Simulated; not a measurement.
A first try at a polarisability from point charges of ClGeH5NP, SMILES [NH2][GeH]([PH2])[Cl], using the program's Python interface.

The script reads `clgeh5np.xyz`:
```text
9

N    -0.77880    1.48400   -0.19160
Ge   -0.14950   -0.18400   -0.49750
P     0.02170   -1.27030    1.48680
Cl   -1.41490   -1.27190   -1.79240
H    -0.12560    2.02600    0.36800
H    -0.84190    2.02480   -1.13210
H     1.27430   -0.07200   -1.16340
H     0.90540   -2.32220    0.93630
H     1.19780   -0.46060    1.96870
```

The script, `clgeh5np_field.py`:
```python
# -*- coding: utf-8 -*-
"""Dipole of ClGeH5NP in the field of point charges."""

import logging
import sys

import dft as az
import numpy as np

logging.basicConfig(stream=sys.stdout, format="%(levelname)s %(message)s")
log = logging.getLogger("clgeh5np")
log.setLevel(logging.INFO)

BASIS = "def2-SVPD"
FUNCTIONAL = "HF"
NET_CHARGE = 0.5


def main():
    system = az.Crystal.molecule_from_extxyz("clgeh5np.xyz")

    job = (
        system.calculation()
        .basis(gaussian=BASIS)
        .functional(FUNCTIONAL)
        .charge(NET_CHARGE)
        .forces()
    )
    # charges +q and -q at -R and +R make a nearly even field 2 k q / R^2 at the centre
    centre = np.mean([site.position_ang for site in system.cartesian_sites], axis=0)
    field = 2 * 14.399645 * 4.0 / 25.0 ** 2


    def dipole(axis, sign):
        arm = 25.0 * np.eye(3)[axis]
        pair = [{"charge": sign * 4.0, "position_ang": (centre - arm).tolist()}, {"charge": -sign * 4.0, "position_ang": (centre + arm).tolist()}]
        deck = job.input().set(az.key.basis.gaussian.point_charges, pair)
        return np.array(az.Session.from_dict(deck).plan().execute().report["charge_distribution"]["dipole_moment_e_ang"])


    log.info(f"field {field:.4f} V/A")
    alpha = np.array([(dipole(axis, 1) - dipole(axis, -1)) / (2 * field) * 14.399645 for axis in range(3)])
    log.info("polarisability tensor (A^3)")
    print(np.array2string(alpha, precision=3, suppress_small=True))
    log.info(f"mean {np.trace(alpha) / 3:.3f} A^3 = {np.trace(alpha) / 3 / 0.14818471:.2f} bohr^3")


if __name__ == "__main__":
    main()
```

```console
$ python clgeh5np_field.py
INFO field 0.1843 V/A
Traceback (most recent call last):
  File "clgeh5np_field.py", line 49, in <module>
    main()
    ~~~~^^
  File "clgeh5np_field.py", line 42, in main
    alpha = np.array([(dipole(axis, 1) - dipole(axis, -1)) / (2 * field) * 14.399645 for axis in range(3)])
                       ~~~~~~^^^^^^^^^
  File "clgeh5np_field.py", line 38, in dipole
    return np.array(az.Session.from_dict(deck).plan().execute().report["charge_distribution"]["dipole_moment_e_ang"])
                    ~~~~~~~~~~~~~~~~~~~~^^^^^^
dft.RefusalError: invalid value for `total_charge`: a molecule in open space takes a whole number
```

Find the fault and give the corrected script.

The fault: a molecule's charge must be whole. The correction:

`clgeh5np_field.py`
```python
# -*- coding: utf-8 -*-
"""Dipole of ClGeH5NP in the field of point charges."""

import logging
import sys

import dft as az
import numpy as np

logging.basicConfig(stream=sys.stdout, format="%(levelname)s %(message)s")
log = logging.getLogger("clgeh5np")
log.setLevel(logging.INFO)

BASIS = "def2-SVPD"
FUNCTIONAL = "HF"


def main():
    system = az.Crystal.molecule_from_extxyz("clgeh5np.xyz")

    job = (
        system.calculation()
        .basis(gaussian=BASIS)
        .functional(FUNCTIONAL)
        .forces()
    )
    # charges +q and -q at -R and +R make a nearly even field 2 k q / R^2 at the centre
    centre = np.mean([site.position_ang for site in system.cartesian_sites], axis=0)
    field = 2 * 14.399645 * 4.0 / 25.0 ** 2


    def dipole(axis, sign):
        arm = 25.0 * np.eye(3)[axis]
        pair = [{"charge": sign * 4.0, "position_ang": (centre - arm).tolist()}, {"charge": -sign * 4.0, "position_ang": (centre + arm).tolist()}]
        deck = job.input().set(az.key.basis.gaussian.point_charges, pair)
        return np.array(az.Session.from_dict(deck).plan().execute().report["charge_distribution"]["dipole_moment_e_ang"])


    log.info(f"field {field:.4f} V/A")
    alpha = np.array([(dipole(axis, 1) - dipole(axis, -1)) / (2 * field) * 14.399645 for axis in range(3)])
    log.info("polarisability tensor (A^3)")
    print(np.array2string(alpha, precision=3, suppress_small=True))
    log.info(f"mean {np.trace(alpha) / 3:.3f} A^3 = {np.trace(alpha) / 3 / 0.14818471:.2f} bohr^3")


if __name__ == "__main__":
    main()
```

After the fix:

Running `python clgeh5np_field.py` prints:
```text
INFO field 0.1843 V/A
INFO polarisability tensor (A^3)
[[10.351  0.133  1.056]
 [ 0.113 11.239 -0.459]
 [ 1.066 -0.454 12.342]]
INFO mean 11.310 A^3 = 76.33 bohr^3
```

The geometry is a force-field or estimated start, not a minimum of this method, and the basis set is short of its limit. The field of two point charges is only nearly even. The whole script took 32 s on 1 thread of AMD EPYC 7B13 (Zen 3), on a shared host, peak memory 0.45 GiB.
